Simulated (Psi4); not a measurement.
# OsO4 (osmium tetroxide) at HF/def2-SVP (core potential)

Aim: the energy change on altering one bond length of OsO4 (osmium tetroxide) at HF/def2-SVP (core potential), from 2 runs. 

Program for the calculation: Psi4 1.11.

**1. The molecule**

OsO4: 5 atoms, total charge 0, spin state singlet. As SMILES, `[O]=[Os](=[O])(=[O])=[O]`. The shape is that of a PBE0-D4/def2-TZVP optimisation.

Bond lengths: O1–Os2 1.691 Å, Os2–O3 1.691 Å, Os2–O4 1.691 Å, Os2–O5 1.691 Å. Angles: O1–Os2–O3 109.5°, O1–Os2–O4 109.5°, O1–Os2–O5 109.5°, O3–Os2–O4 109.5°, O3–Os2–O5 109.5°, O4–Os2–O5 109.5°.

**2. Energy and forces at HF/def2-SVP (core potential)**

File calc.inp:

```
memory 2200 mb

molecule geom {
  O     -1.68529555    -0.25528310     2.70198710
  Os     0.00000000     0.00000000     0.00000000
  O      2.70614450    -1.67622487     0.27043871
  O     -1.71948070    -1.13993949    -2.43925848
  O      0.69861285     3.07144746    -0.53314843
  units bohr
  symmetry c1
  no_reorient
  no_com
}

set {
  basis def2-SVP
  reference rhf
  puream true
  e_convergence 1e-09
  d_convergence 1e-08
  scf_type pk
}

energy_value, wavefunction = gradient("hf", return_wfn=True)
```

Command:

```console
psi4 -i calc.inp -o calc.out -n 1
```

calc.out:

```text
[...]
    !!!  WARNING: ECP capability is in beta. Please check occupations closely.  !!!
[...]
  Running in c1 symmetry.
[...]
  Nuclear repulsion =  233.872237749344265
[...]
  Multiplicity = 1
[...]
  Nalpha       = 24
  Nbeta        = 24
[...]
    Number of basis functions: 88
[...]
 WARNING: Atomic UHF is not converging! Try casting from a smaller basis or call Rob at CCMST.
   -------------------------
[...]
   @RHF iter   1:  -387.79130118942794   -6.06377e-01   1.86191e-02 DIIS/ADIIS
[...]
   @RHF iter  17:  -388.84508300743198   -4.03588e-12   9.96597e-09 DIIS
[...]
    Orbital Energies [Eh]
    ---------------------
    Doubly Occupied:
       1A    -20.678650     2A    -20.678576     3A    -20.678575
       4A    -20.678575     5A     -4.317969     6A     -2.581784
       7A     -2.581784     8A     -2.581783     9A     -1.368638
      10A     -1.336730    11A     -1.336729    12A     -1.336728
      13A     -0.754331    14A     -0.754331    15A     -0.748731
      16A     -0.748731    17A     -0.748730    18A     -0.627445
      19A     -0.565686    20A     -0.565686    21A     -0.565686
      22A     -0.542791    23A     -0.542790    24A     -0.542789
[...]
  @RHF Final Energy:  -388.84508300743198
   => Energetics <=
    Nuclear Repulsion Energy =            233.8722377493442650
    One-Electron Energy =               -1029.7061436098788363
    Two-Electron Energy =                 406.9888228531025334
    Total Energy =                       -388.8450830074319811
[...]
 Multipole Moments:
 ------------------------------------------------------------------------------------
     Multipole            Electronic (a.u.)      Nuclear  (a.u.)        Total (a.u.)
 ------------------------------------------------------------------------------------
 L = 1.  Multiply by 2.5417464519 to convert [e a0] to [Debye]
 Dipole X            :          0.0001585           -0.0001512            0.0000073
 Dipole Y            :         -0.0000034            0.0000000           -0.0000034
 Dipole Z            :         -0.0001675            0.0001512           -0.0000163
 Magnitude           :                                                    0.0000182
[...]
  -Total Gradient:
     Atom            X                  Y                   Z
    ------   -----------------  -----------------  -----------------
       1       -0.028003734410    -0.004241892212     0.044897422468
       2        0.000002495457    -0.000002577332    -0.000005036354
       3        0.044962595160    -0.027851159205     0.004493770183
       4       -0.028569166427    -0.018939824255    -0.040527547870
       5        0.011607810221     0.051035453004    -0.008858608428
[...]
```

Wall time 9.6 s (1 thread of Intel Xeon Platinum 8259CL at 2.50GHz (Skylake/Cascade Lake), shared host); peak memory 0.31 GiB.

**3. The distorted shape: the energy at HF/def2-SVP (core potential)**

File calc.dat:

```
memory 2.2 GB

molecule {
  0 1
  O     -1.337706    -0.202631     2.144706
  Os     0.000000     0.000000     0.000000
  O      1.432030    -0.887020     0.143110
  O     -0.909910    -0.603230    -1.290800
  O      0.369690     1.625340    -0.282130
  units angstrom
  symmetry c1
}

set globals {
  basis         def2-SVP
  puream        true
  e_convergence 1e-09
  d_convergence 1e-08
  scf_type      pk
}

result, w = energy("hf", return_wfn=True)
oeprop(w, "WIBERG_LOWDIN_INDICES", "QUADRUPOLE", "MAYER_INDICES", title="HF")
```

Command:

```console
psi4 -n 1 calc.dat calc.out
```

calc.out:

```text
[...]
    !!!  WARNING: ECP capability is in beta. Please check occupations closely.  !!!
[...]
  Running in c1 symmetry.
[...]
  Nuclear repulsion =  212.866860116693800
[...]
  Multiplicity = 1
[...]
  Nalpha       = 24
  Nbeta        = 24
[...]
    Number of basis functions: 88
[...]
   @RHF iter   1:  -386.83142246740010   -2.56790e-01   2.11111e-02 DIIS/ADIIS
[...]
   @RHF iter  31:  -388.68976436886226   -3.06954e-12   4.00874e-09 DIIS
[...]
    Orbital Energies [Eh]
    ---------------------
    Doubly Occupied:
       1A    -20.688788     2A    -20.683365     3A    -20.683311
       4A    -20.683311     5A     -4.258766     6A     -2.535440
       7A     -2.535440     8A     -2.500875     9A     -1.353996
      10A     -1.328024    11A     -1.328023    12A     -1.239796
      13A     -0.738925    14A     -0.738924    15A     -0.711869
      16A     -0.676846    17A     -0.676846    18A     -0.577490
      19A     -0.575956    20A     -0.575956    21A     -0.556997
      22A     -0.556997    23A     -0.549594    24A     -0.460715
[...]
  @RHF Final Energy:  -388.68976436886226
   => Energetics <=
    Nuclear Repulsion Energy =            212.8668601166938004
    One-Electron Energy =                -988.6807468593331123
    Two-Electron Energy =                 387.1241223737770270
    Total Energy =                       -388.6897643688622566
[...]
 Multipole Moments:
 ------------------------------------------------------------------------------------
     Multipole            Electronic (a.u.)      Nuclear  (a.u.)        Total (a.u.)
 ------------------------------------------------------------------------------------
 L = 1.  Multiply by 2.5417464519 to convert [e a0] to [Debye]
 Dipole X            :          4.0283988           -4.2133288           -0.1849301
 Dipole Y            :          0.6101870           -0.6382036           -0.0280166
 Dipole Z            :         -6.4585629            6.7550501            0.2964871
 Magnitude           :                                                    0.3505548
 L = 2.  Multiply by 1.3450342976 to convert [e a0^2] to [Debye ang]
 Quadrupole XX       :       -172.9958425          136.6884357          -36.3074069
 Quadrupole XY       :         -4.1722851            4.2144259            0.0421408
[...]
```

It took 4.5 s on 1 thread of Intel Xeon Platinum 8259CL at 2.50GHz (Skylake/Cascade Lake), shared host; peak memory 0.31 GiB.

**4. Results**

Level: HF/def2-SVP (core potential).

| quantity | value |
| --- | --- |
| first shape: total energy | -388.84508 Eh |
| first shape: dipole moment | 0.00 D |
| first shape: HOMO energy | -14.77 eV |
| first shape: LUMO energy | -1.55 eV |
| first shape: HOMO–LUMO gap | 13.22 eV |
| first shape: largest force on an atom | 2.730 eV/Å |
| distorted shape: total energy | -388.68976 Eh |
| distorted shape: dipole moment | 0.89 D |
| distorted shape: HOMO energy | -12.54 eV |
| distorted shape: LUMO energy | -1.48 eV |
| distorted shape: HOMO–LUMO gap | 11.05 eV |
| energy change with the O1–Os2 bond stretched from 1.691 to 2.536 Å | 4.226 eV |

In words: With the O1–Os2 bond stretched from 1.691 to 2.536 Å the energy rises by 4.23 eV (97 kcal/mol). The first shape isn't relaxed at this level, so the change isn't measured from a minimum. The largest force (first shape) is 2.73 eV/Å: the shape isn't a stationary point for this species at this level.
